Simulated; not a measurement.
# NaAu: what a guessed cell relaxes into, part 2 of 3

The task: take a trial cell of NaAu to zero force and stress, then test the end with a random kick.

DFT PBE, scalar-relativistic, plane waves, PAW. The steps go on from the part before.

## Step 4: Relaxation on the finer mesh

The end of the coarse run is made exact in the group found at a tolerance of 0.06 Å and reduced to its primitive cell.

Input file input.yaml:

```yaml
crystal:
  lattice:
    - [2.216752548, 1.2798426803, 3.161503213]
    - [-2.216752548, 1.2798426803, 3.161503213]
    - [0.0, -2.5596853607, 3.161503213]
  atoms:
    - { symbol: Na, position: [0.5, 0.5, 0.5] }
    - { symbol: Au, position: [0.0, 0.0, 0.0] }
basis:
  ecutwfc: 420
kpoints:
  mp_grid: { grid: [12, 12, 12] }
hamiltonian:
  xc: pbe
scf:
  occupations: { method: gaussian, width: 0.02 }
output:
  forces: true
  stress: true
  eigenvalues: true
  write_density: true
  write_potential: true
  elf: true
  volumetric_format: npy
relax:
  adjacent_minimum: "off"
  f_tol: 0.01
  max_steps: 80
  cell: { stress_tol: 0.05 }
```

Run with:

```sh
> dft run input.yaml --threads 1 --pin off --max-ram 2048MiB --backend cpu --events-out ev --progress --plain --runs-dir out
```

The log of the run:

```text
Warning: RAYON_NUM_THREADS=1 ignored (pool sized by the plan → 1); use --threads N
Engine: dft, x86_64-unknown-linux-gnu
Pseudopotentials: kind: paw
Pseudopotential: Na, paw, valence charge 9, recommended cutoff 420 eV (normal), Na.paw
Pseudopotential: Au, paw, valence charge 19, recommended cutoff 420 eV (normal), Au.paw
Functional definition: PBE
  parameter kappa = 0.804
  parameter beta = 0.06672455060314922
  exchange = pbe_x(kappa = kappa, mu = beta*pi^2/3)
  correlation = pbe_c(beta = beta)
Crystal: 2 atoms, lattice volume = 53.817 Å³
Basis set: ecut = 420 eV, 1073 PW (Γ), exchange–correlation on 60×60×60 points (8 copies of the dense FFT grid, shifted against one another)
Bands: 18, of which v1, the nominal top of the filled ones, is band 14 counted from 1 (13 counted from 0)
Symmetry: 12 space group operations
Space group: R-3m (ITA 166), of the structure as read, at distance tolerance 3.8e-5 Å
k-points: 189 of 1728
Non-local potential: Na, projectors of the file, l = 0: 3, l = 1: 2, l = 2: 1
Non-local potential: Au, projectors of the file, l = 0: 3, l = 1: 2, l = 2: 2, l = 3: 1
PAW form: soft (Blöchl's): semilocal exchange-correlation on the pseudo side does not see the compensation charge
PAW one-centre angular grid: Na, 110 points (default); XC on 64 Gauss nodes
PAW one-centre angular grid: Au, 590 points (default); XC on 64 Gauss nodes
Initial density: superposition of atomic densities (neutral atoms: chi_scale 0, normalization atom), corrected by the library's trained network
Initial wavefunctions: pseudopotential atomic-orbital guess
Functional: x = pbe(κ = 0.804, μ = 0.2195149727645171), c = pbe(β = 0.06672455060314922)
SCF iter   1: F=—  HF=-14636.013850 eV  |F-HF|=—  |Δ(HF+E_count)|=         —  Δρ=3.04e-3  dr2=8.40e-3  ethr=1.77e-3  ⟨swp⟩=5.2  Hψ=15002  notcnv=0
preconditioner: auto → none  [insulator: Δε(μ)=0.801 eV  Ē_g=8.133 eV  σ=0.020 eV  W_gap=1.00  n_scr=14 (ndim 8)  ℏωp=17.5 eV  f_vac=0.040  D(μ)=0.00/eV (n_scr^D=0)  ε∞_Penn≈5.6]
SCF iter   2: F=—  HF=-14636.013061 eV  |F-HF|=—  |Δ(HF+E_count)|=   7.89e-4  Δρ=2.11e-3  dr2=2.01e-3  ethr=3.00e-5  ⟨swp⟩=2.0  Hψ=6754  notcnv=0
SCF iter   3: F=—  HF=-14636.012624 eV  |F-HF|=—  |Δ(HF+E_count)|=   4.37e-4  Δρ=6.57e-4  dr2=1.99e-4  ethr=7.19e-6  ⟨swp⟩=2.0  Hψ=5254  notcnv=0
SCF iter   4: F=—  HF=-14636.012683 eV  |F-HF|=—  |Δ(HF+E_count)|=   5.98e-5  Δρ=1.43e-4  dr2=6.64e-6  ethr=7.11e-7  ⟨swp⟩=2.2  Hψ=4852  notcnv=0
SCF iter   5: F=—  HF=-14636.012701 eV  |F-HF|=—  |Δ(HF+E_count)|=   1.74e-5  Δρ=2.43e-5  dr2=1.52e-7  ethr=2.37e-8  ⟨swp⟩=2.0  Hψ=4675  notcnv=0
SCF iter   6: F=-14636.012701 eV  HF=-14636.012701 eV  |F-HF|=1.15e-9  |Δ(HF+E_count)|=   3.21e-7  Δρ=3.02e-6  dr2=1.28e-9  ethr=3.57e-10  ⟨swp⟩=9.0  Hψ=21618  notcnv=0
SCF 1 converged in 6 iterations: F = -14636.012701 eV  dr2 = 1.28e-9
relax step   1: F+E_penalty+E_count = -14636.01270122 eV  Δ(F+E_penalty+E_count) = +0.000e0 eV  max|allowed force component| = 3.471e-29 eV/Å  Δτ_max = 0.0000 Å  P = +0.191 GPa  Ω = 53.817 Å³  (6 SCF iters, dr2 threshold 1.00e-7 eV, accepted)
Crystal: 2 atoms, lattice volume = 54.107 Å³
Initial density: handed on by an earlier stage of this run
Initial wavefunctions: those handed on with the density
iter 1 solved again at ethr=3.96e-7 eV; its pass at ethr=3.10e-3 eV (dr2=1.11e-4 eV) is discarded
SCF iter   1: F=—  HF=-14636.012993 eV  |F-HF|=—  |Δ(HF+E_count)|=         —  Δρ=4.20e-4  dr2=1.76e-4  ethr=3.96e-7  ⟨swp⟩=2.3  Hψ=18518  notcnv=0
preconditioner: auto → none  [insulator: Δε(μ)=0.785 eV  Ē_g=8.056 eV  σ=0.020 eV  W_gap=1.00  n_scr=14 (ndim 8)  ℏωp=17.5 eV  f_vac=0.043  D(μ)=0.00/eV (n_scr^D=0)  ε∞_Penn≈5.7]
SCF iter   2: F=—  HF=-14636.012946 eV  |F-HF|=—  |Δ(HF+E_count)|=   4.72e-5  Δρ=3.23e-4  dr2=5.04e-5  ethr=3.96e-7  ⟨swp⟩=2.0  Hψ=5119  notcnv=0
SCF iter   3: F=—  HF=-14636.012943 eV  |F-HF|=—  |Δ(HF+E_count)|=   2.95e-6  Δρ=7.86e-5  dr2=2.67e-6  ethr=1.80e-7  ⟨swp⟩=2.1  Hψ=5031  notcnv=0
SCF iter   4: F=-14636.012942 eV  HF=-14636.012942 eV  |F-HF|=2.07e-8  |Δ(HF+E_count)|=   1.26e-6  Δρ=1.72e-5  dr2=8.88e-8  ethr=4.00e-10  ⟨swp⟩=7.3  Hψ=23275  notcnv=0
SCF 2 converged in 4 iterations: F = -14636.012942 eV  dr2 = 8.88e-8
relax step   2: F+E_penalty+E_count = -14636.01294152 eV  Δ(F+E_penalty+E_count) = -2.403e-4 eV  max|allowed force component| = 1.578e-30 eV/Å  Δτ_max = 0.0000 Å  P = +0.096 GPa  Ω = 54.107 Å³  energy of the carried Pulay correction = -3.213e-5 eV  (4 SCF iters, dr2 threshold 1.12e-7 eV, accepted)
Crystal: 2 atoms, lattice volume = 54.484 Å³
Basis set: ecut = 420 eV, 1079 PW (Γ), exchange–correlation on 60×60×60 points (8 copies of the dense FFT grid, shifted against one another)
iter 1 solved again at ethr=8.56e-7 eV; its pass at ethr=3.10e-3 eV (dr2=2.40e-4 eV) is discarded
SCF iter   1: F=—  HF=-14636.013159 eV  |F-HF|=—  |Δ(HF+E_count)|=         —  Δρ=5.67e-4  dr2=3.06e-4  ethr=8.56e-7  ⟨swp⟩=2.2  Hψ=19003  notcnv=0
preconditioner: auto → none  [insulator: Δε(μ)=0.817 eV  Ē_g=8.029 eV  σ=0.020 eV  W_gap=1.00  n_scr=14 (ndim 8)  ℏωp=17.4 eV  f_vac=0.046  D(μ)=0.00/eV (n_scr^D=0)  ε∞_Penn≈5.7]
SCF iter   2: F=—  HF=-14636.013082 eV  |F-HF|=—  |Δ(HF+E_count)|=   7.64e-5  Δρ=4.25e-4  dr2=8.62e-5  ethr=8.56e-7  ⟨swp⟩=2.8  Hψ=5725  notcnv=0
SCF iter   3: F=—  HF=-14636.013070 eV  |F-HF|=—  |Δ(HF+E_count)|=   1.26e-5  Δρ=1.19e-4  dr2=5.35e-6  ethr=3.08e-7  ⟨swp⟩=2.1  Hψ=4633  notcnv=0
SCF iter   4: F=—  HF=-14636.013067 eV  |F-HF|=—  |Δ(HF+E_count)|=   2.57e-6  Δρ=2.21e-5  dr2=1.51e-7  ethr=1.91e-8  ⟨swp⟩=2.1  Hψ=5849  notcnv=0
SCF iter   5: F=-14636.013067 eV  HF=-14636.013067 eV  |F-HF|=5.23e-9  |Δ(HF+E_count)|=   5.30e-8  Δρ=4.57e-6  dr2=9.24e-9  ethr=1.71e-10  ⟨swp⟩=8.8  Hψ=20851  notcnv=0
SCF 3 converged in 5 iterations: F = -14636.013067 eV  dr2 = 9.24e-9
relax step   3: F+E_penalty+E_count = -14636.01306706 eV  Δ(F+E_penalty+E_count) = -1.255e-4 eV  max|allowed force component| = 8.415e-30 eV/Å  Δτ_max = 0.0000 Å  P = -0.015 GPa  Ω = 54.484 Å³  energy of the carried Pulay correction = -7.357e-5 eV  (5 SCF iters, dr2 threshold 4.78e-8 eV, accepted)
[... from here on, the SCF cycles and remarks between the steps are left out ...]
relax step   4: F+E_penalty+E_count = -14636.01326449 eV  Δ(F+E_penalty+E_count) = -1.974e-4 eV  max|allowed force component| = 8.152e-30 eV/Å  Δτ_max = 0.0000 Å  P = -0.011 GPa  Ω = 54.554 Å³  energy of the carried Pulay correction = -8.146e-5 eV  (5 SCF iters, dr2 threshold 7.42e-9 eV, accepted)
relax step   5: F+E_penalty+E_count = -14636.01513223 eV  Δ(F+E_penalty+E_count) = -1.868e-3 eV  max|allowed force component| = 3.576e-29 eV/Å  Δτ_max = 0.0000 Å  P = +0.009 GPa  Ω = 54.934 Å³  energy of the carried Pulay correction = -1.241e-4 eV  (6 SCF iters, dr2 threshold 1.21e-8 eV, accepted)
relax step   6: F+E_penalty+E_count = -14636.01526245 eV  Δ(F+E_penalty+E_count) = -1.302e-4 eV  max|allowed force component| = 3.471e-29 eV/Å  Δτ_max = 0.0000 Å  P = -0.068 GPa  Ω = 55.206 Å³  energy of the carried Pulay correction = -1.538e-4 eV  (5 SCF iters, dr2 threshold 2.56e-8 eV, accepted)
relax step   7: F+E_penalty+E_count = -14636.01583269 eV  Δ(F+E_penalty+E_count) = -5.702e-4 eV  max|allowed force component| = 1.630e-29 eV/Å  Δτ_max = 0.0000 Å  P = +0.000 GPa  Ω = 55.051 Å³  energy of the carried Pulay correction = -1.375e-4 eV  (5 SCF iters, dr2 threshold 3.26e-8 eV, accepted)
relax step   8: F+E_penalty+E_count = -14636.01593562 eV  Δ(F+E_penalty+E_count) = -1.029e-4 eV  max|allowed force component| = 3.681e-30 eV/Å  Δτ_max = 0.0000 Å  P = -0.035 GPa  Ω = 55.145 Å³  energy of the carried Pulay correction = -1.485e-4 eV  (6 SCF iters, dr2 threshold 7.79e-9 eV, accepted)
relax step   9: F+E_penalty+E_count = -14636.01605346 eV  Δ(F+E_penalty+E_count) = -1.178e-4 eV  max|allowed force component| = 8.152e-30 eV/Å  Δτ_max = 0.0000 Å  P = +0.006 GPa  Ω = 55.047 Å³  energy of the carried Pulay correction = -1.375e-4 eV  (5 SCF iters, dr2 threshold 1.69e-8 eV, accepted)
relax step  10: F+E_penalty+E_count = -14636.01630175 eV  Δ(F+E_penalty+E_count) = -2.483e-4 eV  max|allowed force component| = 8.152e-30 eV/Å  Δτ_max = 0.0000 Å  P = +0.022 GPa  Ω = 55.047 Å³  stress off target by 5.81e-2 GPa  SCF on the basis re-selected at this cell (its energy is not comparable with the rows above)  (8 SCF iters)
relax step  11: F+E_penalty+E_count = -14636.01639510 eV  Δ(F+E_penalty+E_count) = -9.335e-5 eV  max|allowed force component| = 9.466e-30 eV/Å  Δτ_max = 0.0000 Å  P = +0.010 GPa  Ω = 55.098 Å³  energy of the carried Pulay correction = -5.430e-6 eV  (5 SCF iters, dr2 threshold 8.45e-9 eV, accepted)
relax step  12: F+E_penalty+E_count = -14636.01641383 eV  Δ(F+E_penalty+E_count) = -1.873e-5 eV  max|allowed force component| = 4.207e-30 eV/Å  Δτ_max = 0.0000 Å  P = -0.001 GPa  Ω = 55.134 Å³  energy of the carried Pulay correction = -9.193e-6 eV  (7 SCF iters, accepted)
iter 1 solved again at ethr=3.71e-9 eV; its pass at ethr=3.10e-3 eV (dr2=1.04e-6 eV) is discarded
SCF iter   1: F=—  HF=-14636.015852 eV  |F-HF|=—  |Δ(HF+E_count)|=         —  Δρ=1.94e-4  dr2=4.75e-7  ethr=3.71e-9  ⟨swp⟩=4.3  Hψ=26611  notcnv=0
preconditioner: auto → none  [insulator: Δε(μ)=1.102 eV  Ē_g=7.982 eV  σ=0.020 eV  W_gap=1.00  n_scr=14 (ndim 8)  ℏωp=17.3 eV  f_vac=0.043  D(μ)=0.00/eV (n_scr^D=0)  ε∞_Penn≈5.7]
SCF iter   2: F=—  HF=-14636.016281 eV  |F-HF|=—  |Δ(HF+E_count)|=   4.29e-4  Δρ=9.67e-5  dr2=1.25e-7  ethr=1.70e-9  ⟨swp⟩=2.0  Hψ=5060  notcnv=0
SCF iter   3: F=—  HF=-14636.016417 eV  |F-HF|=—  |Δ(HF+E_count)|=   1.36e-4  Δρ=1.53e-5  dr2=9.42e-8  ethr=4.47e-10  ⟨swp⟩=2.0  Hψ=5292  notcnv=0
SCF iter   4: F=—  HF=-14636.016419 eV  |F-HF|=—  |Δ(HF+E_count)|=   1.45e-6  Δρ=2.90e-6  dr2=6.41e-10  ethr=3.36e-10  ⟨swp⟩=2.0  Hψ=4524  notcnv=0
SCF iter   5: F=—  HF=-14636.016419 eV  |F-HF|=—  |Δ(HF+E_count)|=   1.05e-7  Δρ=4.63e-7  dr2=7.30e-11  ethr=2.29e-12  ⟨swp⟩=2.0  Hψ=5276  notcnv=0
SCF iter   6: F=-14636.016419 eV  HF=-14636.016419 eV  |F-HF|=9.09e-12  |Δ(HF+E_count)|=   1.00e-9  Δρ=1.00e-7  dr2=7.91e-12  ethr=1.00e-12  ⟨swp⟩=5.7  Hψ=14213  notcnv=0
SCF 13 converged in 6 iterations: F = -14636.016419 eV  dr2 = 7.91e-12
relax step  13: F+E_penalty+E_count = -14636.01641878 eV  Δ(F+E_penalty+E_count) = -4.949e-6 eV  max|allowed force component| = 4.207e-30 eV/Å  Δτ_max = 0.0000 Å  P = -0.001 GPa  Ω = 55.134 Å³  stress off target by 4.80e-3 GPa  SCF on the basis re-selected at this cell (its energy is not comparable with the rows above)  (6 SCF iters)
basis re-selected at this cell: Δ(F+E_penalty+E_count) = -4.949e-6 eV, ΔP = -0.001 GPa vs the last step (what re-selecting the basis moved, of the pressure what is left beyond the Pulay correction that the steps carried, after the strain that the cell walked since its last selection, with what the two solves' SCF thresholds leave and, on support functions, any second-order correction that the steps lacked; it is no measure of the basis error at this ecutwfc). This SCF's stress stands 4.80e-3 GPa from its target on what of the cell is left free (relax.cell.stress_tol is 5.00e-2 GPa) and its largest allowed force component is 4.21e-30 eV/Å (relax.f_tol is 1.00e-2 eV/Å): within both
SCF converged after 6 iterations
Free energy (F): -14636.016419 eV
Harris-Foulkes:  -14636.016419 eV  (|F-HF|=9.09e-12)
Internal energy: -14636.016419 eV  (E = F + TS)
E sigma→0 (E₀):  -14636.016419 eV
Fermi energy:    5.822424 eV
--- Per-component energies (eV) ---
  E_band       = -643.987557
  E_kinetic    = 728.970526
  E_local      = -4080.813663  (includes V_loc(G=0)·N_el)
  E_nonlocal   = 188.494663
  E_hartree    = 1624.108464
  E_xc         = -266.893730
  E_vxc        = -324.828238  (∫ρ·V_xc dr)
  E_paw        = -9970.784867  (= ΣΔE_a)
  E_vpaw       = -404.029336  (= ΣTr[D̂ρ^β])
  E_aug_tail   = 0.001396  (compensation charges beyond the density's cutoff)
  E_ewald      = -2859.099208
  E_smearing   = -0.000000  (= −TS)
  E_closure    = -0.000000  (closes the sum)
  Σ components = -14636.016419   (vs F -14636.016419, Δ=0.00e0)
--- Forces (eV/Å), atoms counted from 1 ---
  atom   1  Na    -0.00000000    -0.00000000     0.00000000
  atom   2  Au    -0.00000000     0.00000000    -0.00000000
  max |Σ_I F_I| component: 8.41e-30 eV/Å
--- Stress (GPa, compression-positive) ---
        0.000243      -0.000000       0.000000
       -0.000000       0.000243       0.000000
        0.000000       0.000000      -0.004798
  P = ⅓ Tr σ = -0.0014 GPa (-0.014 kbar)
--- Band table (eV; the first three rows and the last of 189) ---
  k-point 0: bands = ["-97.8362", "-49.2963", "-49.2958", "-49.2958", "-45.4781", "-17.3958", "-17.3958", "-17.3957", "1.6502", "3.4159", "3.4183", "3.4183", "3.4813", "3.4813", "14.1663", "14.1900", "14.1900", "16.1927"]
  k-point 1: bands = ["-97.8362", "-49.2963", "-49.2958", "-49.2958", "-45.4780", "-17.3965", "-17.3960", "-17.3958", "1.7409", "3.4132", "3.4275", "3.4297", "3.4829", "3.4829", "13.2363", "14.0490", "14.0689", "15.8921"]
  k-point 2: bands = ["-97.8362", "-49.2963", "-49.2960", "-49.2958", "-45.4780", "-17.3984", "-17.3964", "-17.3963", "2.0039", "3.4098", "3.4317", "3.4334", "3.5147", "3.5156", "11.5638", "13.7572", "13.7745", "15.6468"]
  k-point 188: bands = ["-97.8362", "-49.2972", "-49.2959", "-49.2959", "-45.4777", "-17.4062", "-17.3982", "-17.3982", "2.9387", "3.3693", "3.3693", "3.7428", "3.7428", "4.7299", "6.3729", "12.8082", "12.8082", "15.6470"]
--- Relaxed structure (11 steps of the walk, 11 accepted, 2 SCFs on fresh bases) ---
  F+E_penalty+E_count = -14636.01641878 eV   max|allowed force component| = 4.207e-30 eV/Å   (the final SCF, on the basis selected at the relaxed cell)
  cell:  # Å, volume = 55.1335 Å³
    - [2.135030734861839, 1.2326605694822006, 3.491540300715123]
    - [-2.135030734861839, 1.2326605694822006, 3.491540300715123]
    - [9.190625576140549e-34, -2.4653211390196206, 3.491540300695628]
  atoms:
    - { symbol: Na, position: [0.5000000000000001, 0.5000000000000001, 0.5000000000000002] }
    - { symbol: Au, position: [-1.0150089280924046e-35, -1.0737813685854708e-35, -1.210943984534692e-35] }
```

Wall time 70 s (1 thread of Intel Xeon Platinum 8488C (Sapphire Rapids), shared host); peak memory 0.52 GiB.

The steps of the relaxation:

| step | E - E(step 1) (eV/cell) | largest force component (eV/Å) | pressure (GPa) | volume (Å³) |
| --- | --- | --- | --- | --- |
| 1 | 0.0000 | 0.0000 | 0.19 | 53.82 |
| 2 | -0.0002 | 0.0000 | 0.10 | 54.11 |
| 3 | -0.0004 | 0.0000 | -0.02 | 54.48 |
| 4 | -0.0006 | 0.0000 | -0.01 | 54.55 |
| 5 | -0.0024 | 0.0000 | 0.01 | 54.93 |
| 6 | -0.0026 | 0.0000 | -0.07 | 55.21 |
| 7 | -0.0031 | 0.0000 | 0.00 | 55.05 |
| 8 | -0.0032 | 0.0000 | -0.04 | 55.14 |
| 9 | -0.0034 | 0.0000 | 0.01 | 55.05 |
| 10 | -0.0036 | 0.0000 | 0.02 | 55.05 |
| 11 | -0.0037 | 0.0000 | 0.01 | 55.10 |
| 12 | -0.0037 | 0.0000 | 0.00 | 55.13 |
| 13 | -0.0037 | 0.0000 | 0.00 | 55.13 |

Step 1 is the start. Steps 10, 13 each repeat the geometry before them on a plane-wave basis chosen anew, so the energy can jump there without any move.

Lengths and angles in the start's conventional setting:

|  | before | after | change |
| --- | --- | --- | --- |
| a (Å) | 4.434 | 4.270 | -3.7 % |
| b (Å) | 4.434 | 4.270 | -3.7 % |
| c (Å) | 9.485 | 10.475 | +10.4 % |
| volume (Å³/atom) | 26.91 | 27.57 | +2.4 % |
| shortest distance (Å) | 3.008 | 3.021 | +0.4 % |
| space group (0.01 Å) | R-3m | Fm-3m | changed |

The run keeps the 12 symmetry operations of the start, so it could not have lowered the symmetry.

The maps below are laid out on this run's own conventional cell (a, b, c = 6.042, 6.042, 6.042 Å).

Density in a lattice plane of the grid's cell (edges 6.04 and 6.04 Å, at 0.000 of the third edge), which holds Na and Au.

Ten even steps from '0' (0.03 e/Å³) to '9' (20.73 e/Å³):
```
542100000014641000000124
221000000000100000000012
000000000000000000000000
000000000000000000000000
000000000000000000000000
000000000000000000000000
000000000000000000000000
100000000012221000000000
641000000124542100000014
972000000135753100000027
641000000124542100000014
100000000012221000000000
000000000000000000000000
000000000000000000000000
000000000000000000000000
000000000000000000000000
000000000000000000000000
221000000000100000000012
542100000014641000000124
753100000027972000000135
```
Columns run along the first of these edges and rows up along the second, over one cell in 24 and 20 even steps from the bottom left corner. Atoms in the plane (fractional): Na at (0.00, 0.50), Na at (0.50, 0.00), Au at (0.00, 0.00), Au at (0.50, 0.50).

ELF in the same plane.

Ten even steps from '0' (0.02) to '9' (0.82):
```
876544300376567300344567
665444300046764000344456
554433200001110000233445
444332100000000000123344
333210001233333210001233
000000123344444332100000
110000233445554433200001
764000344456665444300046
567300344567876544300376
147500344678987644300574
567300344567876544300376
764000344456665444300046
110000233445554433200001
000000123344444332100000
333210001233333210001233
444332100000000000123344
554433200001110000233445
665444300046764000344456
876544300376567300344567
987644300574147500344678
```
Columns run along the first of these edges and rows up along the second, over one cell in 24 and 20 even steps from the bottom left corner. Atoms in the plane (fractional): Na at (0.00, 0.50), Na at (0.50, 0.00), Au at (0.00, 0.00), Au at (0.50, 0.50).

Both are smooth fields of the valence electrons: close to the nuclei they are not physical.

## Step 5: Kick test: the unmoved cell on a coarse mesh

Input file input.yaml:

```yaml
crystal:
  lattice:
    - [-2.1350307349, 3.6979817085, 0.0]
    - [2.1350307349, -1.2326605695, -3.4915403007]
    - [-6.4050922046, -3.6979817085, 0.0]
  atoms:
    - { symbol: Na, position: [0.25, 0.5, 0.75] }
    - { symbol: Na, position: [0.75, 0.5, 0.25] }
    - { symbol: Au, position: [0.5, 0.0, 0.5] }
    - { symbol: Au, position: [0.0, 0.0, 0.0] }
basis:
  ecutwfc: 420
kpoints:
  mp_grid: { grid: [4, 4, 2] }
hamiltonian:
  xc: pbe
scf:
  occupations: { method: gaussian, width: 0.1 }
  lower_state_search: "off"
output:
  forces: true
  stress: true
  eigenvalues: true
```

Run with:

```sh
> dft run input.yaml --threads 1 --pin off --max-ram 2048MiB --backend cpu --events-out ev --progress --plain --runs-dir out
```

The log of the run, cut to the lines that bear on the results:

```text
Warning: RAYON_NUM_THREADS=1 ignored (pool sized by the plan → 1); use --threads N
[...]
[... 4 set-up lines as earlier in the session ...]
[...]
Crystal: 4 atoms, lattice volume = 110.267 Å³
[...]
--- Forces (eV/Å), atoms counted from 1 ---
  atom   1  Na     0.00000000     0.00000000     0.00000000
  atom   2  Na     0.00000000     0.00000000     0.00000000
  atom   3  Au     0.00000000     0.00000000     0.00000000
  atom   4  Au     0.00000000    -0.00000000     0.00000000
[...]
--- Stress (GPa, compression-positive) ---
        0.228312       0.020015      -0.057808
        0.020015       0.205200      -0.033375
       -0.057808      -0.033375       0.070443
  P = ⅓ Tr σ = 0.1680 GPa (1.680 kbar)
--- Band table (eV; the first three rows and the last of 14) ---
[...]
```

Wall time 2.7 s (1 thread of Intel Xeon Platinum 8488C (Sapphire Rapids), shared host); peak memory 0.42 GiB.

The cell holds 4 atoms, 2 times the relaxed one.

(Part 2 of 3 ends here.)
